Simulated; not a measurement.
# MnPt: the cost of one run

Program: an electronic-structure code. Level of theory: DFT PBE, scalar-relativistic, plane waves, PAW. These are calculated values, not measurements.

2 further runs of the same task are left out: 1 that didn't finish, 1 set aside as unsound or not needed.

## (1) The structure to begin with

It takes space group P4/mmm (No. 123, tetragonal). Conventional cell: a = 2.936 Å, b = 2.936 Å, c = 3.509 Å, α = 90.00°, β = 90.00°, γ = 90.00°. Mn (site symmetry 4/mmm) has 8 Pt at 2.72 Å and 4 Mn at 2.94 Å as nearest neighbours. Around Pt (site symmetry 4/mmm) lie 8 Mn at 2.72 Å and 4 Pt at 2.94 Å.

Structure file:

```xyz
2
Lattice="2.9361 0.0000 0.0000 0.0000 2.9361 0.0000 0.0000 0.0000 3.5095" Properties=species:S:1:pos:R:3 pbc="T T T"
Mn    0.0000    0.0000    0.0000
Pt    1.4681    1.4681    1.7547
```

This cell was relaxed beforehand with the same method: volume 15.13 Å³/atom, gap on the mesh none (metal), site moments up to 3.9 μB.

Its energy, with the smearing taken to zero, is -16422.5063 eV for the 2-atom cell on a 14×14×12 mesh; differences below count from it.

## (2) Making the start

12 Mn, 12 Pt were thrown into a skewed cell at random, at 1.16 times a reference volume of the solid, and pushed apart as soft spheres.

The cell holds 12 Mn, 12 Pt: a = 7.482 Å, b = 7.357 Å, c = 7.661 Å, α = 91.65°, β = 92.15°, γ = 88.64°.

## (3) Dynamics at 2670 K

The cutoff is lowered while the worst contacts of the packing are taken out. One k point, a Fermi-Dirac width of 0.230 eV and a fixed cell.

The input, input.yaml:

```yaml
crystal:
  lattice:
    - [7.480243, 0.087185, -0.141237]
    - [0.087185, 7.355876, -0.10722]
    - [-0.141237, -0.10722, 7.659163]
  atoms:
    - { symbol: Mn, position: [0.240470848, 0.7485856617, 0.4533808743] }
    - { symbol: Mn, position: [0.2723250971, 0.17550275, 0.2393601512] }
    - { symbol: Mn, position: [0.1998825677, 0.4666314683, 0.6834313033] }
    - { symbol: Mn, position: [0.5150834686, 0.1005986174, 0.9794568378] }
    - { symbol: Mn, position: [0.3417877486, 0.8113992826, 0.8106414517] }
    - { symbol: Mn, position: [0.6902241152, 0.7631803501, 0.9692148234] }
    - { symbol: Mn, position: [0.0658156995, 0.0816650297, 0.5157663589] }
    - { symbol: Mn, position: [0.5203910815, 0.8829842293, 0.270372534] }
    - { symbol: Mn, position: [0.7159716261, 0.4486620843, 0.1717251829] }
    - { symbol: Mn, position: [0.1534749611, 0.1465879811, 0.8745281158] }
    - { symbol: Mn, position: [0.5112999145, 0.4799831294, 0.4777872012] }
    - { symbol: Mn, position: [0.1383977422, 0.8483854185, 0.1064221229] }
    - { symbol: Pt, position: [0.3593980223, 0.548407326, 0.153199687] }
    - { symbol: Pt, position: [0.4195204579, 0.11942107, 0.6264528494] }
    - { symbol: Pt, position: [0.9883118587, 0.7789284848, 0.7053023358] }
    - { symbol: Pt, position: [0.0297855133, 0.4962180036, 0.0006937063] }
    - { symbol: Pt, position: [0.7082524532, 0.1636785529, 0.4277820678] }
    - { symbol: Pt, position: [0.5282062986, 0.447220318, 0.8562488969] }
    - { symbol: Pt, position: [0.6361702117, 0.8079225755, 0.6060760273] }
    - { symbol: Pt, position: [0.0388483055, 0.4428503589, 0.3552896808] }
    - { symbol: Pt, position: [0.8785023718, 0.779309516, 0.3397454561] }
    - { symbol: Pt, position: [0.8330628957, 0.4476290893, 0.6737966645] }
    - { symbol: Pt, position: [0.8695573164, 0.1093921148, 0.1177140048] }
    - { symbol: Pt, position: [0.8028836585, 0.0954622309, 0.766226873] }
  symmetry: { detect: false }
basis:
  ecutwfc: 320
  xc_grid: 1
kpoints:
  mp_grid: { grid: [1, 1, 1], shift: [0.25, 0.25, 0.25] }
hamiltonian:
  xc: pbe
scf:
  occupations: { method: fermi_dirac, width: 0.2301 }
  lower_state_search: "off"
  convergence: { dr2_threshold: 1.0e-05 }
output:
  forces: true
  stress: true
md:
  timestep: 3.0
  n_steps: 24
  ensemble: nvt_langevin
  friction: 0.03
  temperature: 2670.0
  initial_velocities: maxwell_boltzmann
  seed: 76332
```

Launch:

```
> dft run input.yaml --threads 2 --pin off --max-ram 5120MiB --backend cpu --events-out ev --progress --plain --runs-dir out
```

What time and memory should one allow on 2 threads of Arm Neoverse V2, shared host?

About 1.9 min, with a peak of 0.69 GiB.
